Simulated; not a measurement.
# GdRe (CsCl type): response to moved atoms and strain, part 2 of 2

How does GdRe (CsCl type) push back when it is distorted? Each run changes the relaxed cell in one way. This structure was made by substitution into a known type, so it needn't be the compound's stable form.

DFT PBE, scalar-relativistic, plane waves, PAW. Earlier steps stand in the parts before.

### Step 4. Strain e2 = +0.01, atoms carried along

The input, input.yaml:

```yaml
crystal:
  lattice:
    - [3.45990474, 0.0, 0.0]
    - [0.0, 3.4945037874, 0.0]
    - [0.0, 0.0, 3.45990474]
  atoms:
    - { symbol: Gd, position: [0.0, 0.0, 0.0], spin: 7.61 }
    - { symbol: Re, position: [0.5, 0.5, 0.5] }
basis:
  ecutwfc: 420
  ecutrho_ratio: 4
kpoints:
  mp_grid: { grid: [10, 10, 10] }
hamiltonian:
  xc: pbe
scf:
  occupations: { method: gaussian, width: 0.05 }
output:
  forces: true
  stress: true
  eigenvalues: true
  populations: true
magnetization:
  spin_polarized: true
```

Command:

```bash
> dft run input.yaml --threads 2 --pin off --max-ram 2662MiB --backend cpu --events-out ev --progress --plain --runs-dir out
```

The log of the run, cut to the lines that bear on the results:

```text
Warning: RAYON_NUM_THREADS=2 ignored (pool sized by the plan → 2); use --threads N
Gd: projections on atomic orbitals take those of the free atom [Kr 4d10] 4f7 5s2 5p6 5d1 6s2, of charge +0.00 (hamiltonian.pseudopotentials.projection_atoms); the dataset's partial waves leave at most 2.5e-4 of an orbital's norm unspanned inside its sphere
[...]
Pseudopotentials: kind: paw
Pseudopotential: Gd, paw, valence charge 18, recommended cutoff 420 eV (normal), Gd.paw
Pseudopotential: Re, paw, valence charge 15, recommended cutoff 420 eV (normal), Re.paw
Functional definition: PBE
[...]
Crystal: 2 atoms, lattice volume = 41.832 Å³
Basis set: ecut = 420 eV, 799 PW (Γ), exchange–correlation on 48×48×48 points (8 copies of the dense FFT grid, shifted against one another)
Bands: 25, of which v1, the nominal top of the filled ones, is band 17 counted from 1 (16 counted from 0)
Symmetry: 16 space group operations
[...]
Absolute magnetization: 7.7248 μB (∫|ρ↑−ρ↓|, with the PAW one-centre terms)
Spin contamination: 0.6616 ħ² per cell (⟨S²⟩ above its minimum at these occupations)
Per-site moments (μB) at R_I (Å): [(6.919665319993561, 1.2401344173640947), (-0.6688908089489551, 1.2401344173640947)]
Free energy (F): -20199.114052 eV
[...]
E sigma→0 (E₀):  -20199.111848 eV
Entropy (-TS):   -0.004407 eV (-2.204 meV/atom)
Fermi energy:    17.525862 eV
[...]
--- Forces (eV/Å), atoms counted from 1 ---
  atom   1  Gd     0.00000000     0.00000000     0.00000000
  atom   2  Re     0.00000000     0.00000000     0.00000000
[...]
--- Stress (GPa, compression-positive) ---
       -0.966831       0.000000       0.000000
        0.000000      -1.243875       0.000000
        0.000000       0.000000      -0.966831
  P = ⅓ Tr σ = -1.0592 GPa (-10.592 kbar)
--- Band table (eV; the first three rows and the last of 252) ---
[... band rows left out ...]
[...]
--- Löwdin populations: 2 sites ---
  site symbol       q [e]    m [muB]
     0     Gd     18.1419     7.0625
     1     Re     14.7690    -0.7832
  spilling = 0.002699 (of n_electrons = 33.000000)
```

Run time: 16 s. Hardware: 2 threads of Arm Neoverse V2, shared host; peak memory 0.55 GiB.

Result: volume 20.916 Å³/atom, pressure -1.06 GPa, no gap, spin moments in the atoms' spheres Gd 6.92; Re -0.67 μB.

### Step 5. All atoms moved at random (σ = 0.1 Å), cell strained at random (1 %)

The input, input.yaml:

```yaml
crystal:
  lattice:
    - [3.5242386591, 0.0134256241, -0.038874946]
    - [0.0134256241, 3.5150365979, -0.0214484645]
    - [-0.038874946, -0.0214484645, 3.4565663015]
  atoms:
    - { symbol: Gd, position: [-0.0158688289, -0.0254384563, -0.0305846374], spin: 7.61 }
    - { symbol: Re, position: [0.5158688289, 0.5254384563, 0.5305846374] }
basis:
  ecutwfc: 420
  ecutrho_ratio: 4
kpoints:
  mp_grid: { grid: [10, 10, 10] }
hamiltonian:
  xc: pbe
scf:
  occupations: { method: gaussian, width: 0.05 }
output:
  forces: true
  stress: true
  eigenvalues: true
  populations: true
magnetization:
  spin_polarized: true
```

Command:

```bash
> dft run input.yaml --threads 2 --pin off --max-ram 2662MiB --backend cpu --events-out ev --progress --plain --runs-dir out
```

The log of the run, cut to the lines that bear on the results:

```text
Warning: RAYON_NUM_THREADS=2 ignored (pool sized by the plan → 2); use --threads N
Gd: projections on atomic orbitals take those of the free atom [Kr 4d10] 4f7 5s2 5p6 5d1 6s2, of charge +0.00 (hamiltonian.pseudopotentials.projection_atoms); the dataset's partial waves leave at most 2.5e-4 of an orbital's norm unspanned inside its sphere
[...]
[... 4 set-up lines as earlier in the session ...]
[...]
Crystal: 2 atoms, lattice volume = 42.812 Å³
Basis set: ecut = 420 eV, 831 PW (Γ), exchange–correlation on 48×48×48 points (8 copies of the dense FFT grid, shifted against one another)
Bands: 25, of which v1, the nominal top of the filled ones, is band 17 counted from 1 (16 counted from 0)
Symmetry: 1 space group operations
[...]
Absolute magnetization: 7.7154 μB (∫|ρ↑−ρ↓|, with the PAW one-centre terms)
Spin contamination: 0.6066 ħ² per cell (⟨S²⟩ above its minimum at these occupations)
Per-site moments (μB) at R_I (Å): [(6.8726757574675, 1.1211079792530896), (-0.5932109633794896, 1.1211079792530896)]
Free energy (F): -20198.861581 eV
[...]
E sigma→0 (E₀):  -20198.859873 eV
Entropy (-TS):   -0.003415 eV (-1.708 meV/atom)
Fermi energy:    17.027920 eV
[...]
--- Forces (eV/Å), atoms counted from 1 ---
  atom   1  Gd     0.65081816     1.01299981     1.15199592
  atom   2  Re    -0.65082467    -1.01300857    -1.15200606
[...]
--- Stress (GPa, compression-positive) ---
       -0.963496       0.051669       1.041557
        0.051669      -1.646931       1.073039
        1.041557       1.073039      -1.589137
  P = ⅓ Tr σ = -1.3999 GPa (-13.999 kbar)
--- Band table (eV; the first three rows and the last of 1008) ---
[... band rows left out ...]
[...]
--- Löwdin populations: 2 sites ---
  site symbol       q [e]    m [muB]
     0     Gd     18.1437     7.0897
     1     Re     14.7704    -0.7576
  spilling = 0.002600 (of n_electrons = 33.000000)
```

Wall time 2.1 min (2 threads of Arm Neoverse V2, shared host); peak memory 1.4 GiB.

In short: volume 21.406 Å³/atom, pressure -1.40 GPa, no gap, spin moments in the atoms' spheres Gd 6.87; Re -0.59 μB.

Forces on the atoms, as numbers:

```tsv
atom	x (eV/Å)	y (eV/Å)	z (eV/Å)
Gd1	0.651	1.013	1.152
Re2	-0.651	-1.013	-1.152
```

### Step 6. All atoms moved at random (σ = 0.06 Å), cell strained at random (1 %)

The input, input.yaml:

```yaml
crystal:
  lattice:
    - [3.4477396273, 0.018881928, -0.0341023794]
    - [0.018881928, 3.4241872165, 0.0206810902]
    - [-0.0341023794, 0.0206810902, 3.4557224363]
  atoms:
    - { symbol: Gd, position: [0.0073651946, -0.0041763184, -0.0117574552], spin: 7.61 }
    - { symbol: Re, position: [0.4926348054, 0.5041763184, 0.5117574552] }
basis:
  ecutwfc: 420
  ecutrho_ratio: 4
kpoints:
  mp_grid: { grid: [10, 10, 10] }
hamiltonian:
  xc: pbe
scf:
  occupations: { method: gaussian, width: 0.05 }
output:
  forces: true
  stress: true
  eigenvalues: true
  populations: true
magnetization:
  spin_polarized: true
```

Command:

```bash
> dft run input.yaml --threads 2 --pin off --max-ram 2662MiB --backend cpu --events-out ev --progress --plain --runs-dir out
```

The log of the run, cut to the lines that bear on the results:

```text
Warning: RAYON_NUM_THREADS=2 ignored (pool sized by the plan → 2); use --threads N
Gd: projections on atomic orbitals take those of the free atom [Kr 4d10] 4f7 5s2 5p6 5d1 6s2, of charge +0.00 (hamiltonian.pseudopotentials.projection_atoms); the dataset's partial waves leave at most 2.5e-4 of an orbital's norm unspanned inside its sphere
[...]
[... 4 set-up lines as earlier in the session ...]
[...]
Crystal: 2 atoms, lattice volume = 40.791 Å³
Basis set: ecut = 420 eV, 779 PW (Γ), exchange–correlation on 48×48×48 points (8 copies of the dense FFT grid, shifted against one another)
Bands: 25, of which v1, the nominal top of the filled ones, is band 17 counted from 1 (16 counted from 0)
[... 1 set-up line as earlier in the session ...]
[...]
Absolute magnetization: 7.5851 μB (∫|ρ↑−ρ↓|, with the PAW one-centre terms)
Spin contamination: 0.5155 ħ² per cell (⟨S²⟩ above its minimum at these occupations)
Per-site moments (μB) at R_I (Å): [(6.905779357509447, 1.1997320350129221), (-0.5301840299136569, 1.1997320350129221)]
Free energy (F): -20199.081233 eV
[...]
E sigma→0 (E₀):  -20199.079052 eV
Entropy (-TS):   -0.004362 eV (-2.181 meV/atom)
Fermi energy:    18.030015 eV
[...]
--- Forces (eV/Å), atoms counted from 1 ---
  atom   1  Gd    -0.29545242     0.16682323     0.47138003
  atom   2  Re     0.29544795    -0.16682057    -0.47137197
[...]
--- Stress (GPa, compression-positive) ---
        1.912480      -0.251914       0.313078
       -0.251914       2.111534      -0.224102
        0.313078      -0.224102       1.687115
  P = ⅓ Tr σ = 1.9037 GPa (19.037 kbar)
--- Band table (eV; the first three rows and the last of 1008) ---
[... band rows left out ...]
[...]
--- Löwdin populations: 2 sites ---
  site symbol       q [e]    m [muB]
     0     Gd     18.1646     7.0644
     1     Re     14.7508    -0.6348
  spilling = 0.002564 (of n_electrons = 33.000000)
```

It took 2.2 min on 2 threads of Arm Neoverse V2, shared host; peak memory 1.4 GiB.

This gives: volume 20.395 Å³/atom, pressure 1.90 GPa, metallic, spin moments in the atoms' spheres Gd 6.91; Re -0.53 μB.

Forces on the atoms, as numbers:

```tsv
atom	x (eV/Å)	y (eV/Å)	z (eV/Å)
Gd1	-0.295	0.167	0.471
Re2	0.295	-0.167	-0.471
```

### Step 7. Results

The summary covers parts 1 to 2.

| change | change of free energy (meV/atom) | largest force (eV/Å) | largest change of stress (GPa) |
| --- | --- | --- | --- |
| atom 2 (Re) moved 0.2 Å along y | 54.88 | 1.079 | 1.60 |
| atom 1 (Gd) moved 0.08 Å along y | 9.01 | 0.445 | 0.20 |
| strain e2 = +0.01, atoms carried along | 0.80 | 0.000 | 1.25 |
| all atoms moved at random (σ = 0.1 Å), cell strained at random (1 %) | 127.04 | 1.666 | 1.65 |
| all atoms moved at random (σ = 0.06 Å), cell strained at random (1 %) | 17.21 | 0.581 | 2.11 |

Moving atom 2 by 0.20 Å meets a restoring force of 1.079 eV/Å along the move, a force constant of about 5.4 eV/Å². Moving atom 1 by 0.08 Å meets a restoring force of 0.445 eV/Å along the move, a force constant of about 5.6 eV/Å². The strain e2 = +0.01 changes that stress component by -1.25 GPa (compression positive), a ratio of 125 GPa; that is a secant over a finite strain with the atoms carried along, not the elastic constant. No change lowers the energy by more than 0.5 meV/atom; other distortions weren't tried. Spin–orbit coupling is left out, though the cell holds Re; in elements this heavy it can shift levels and gaps by tenths of an eV. No U acts on the 4f shell, so its levels can lie too near the Fermi level.
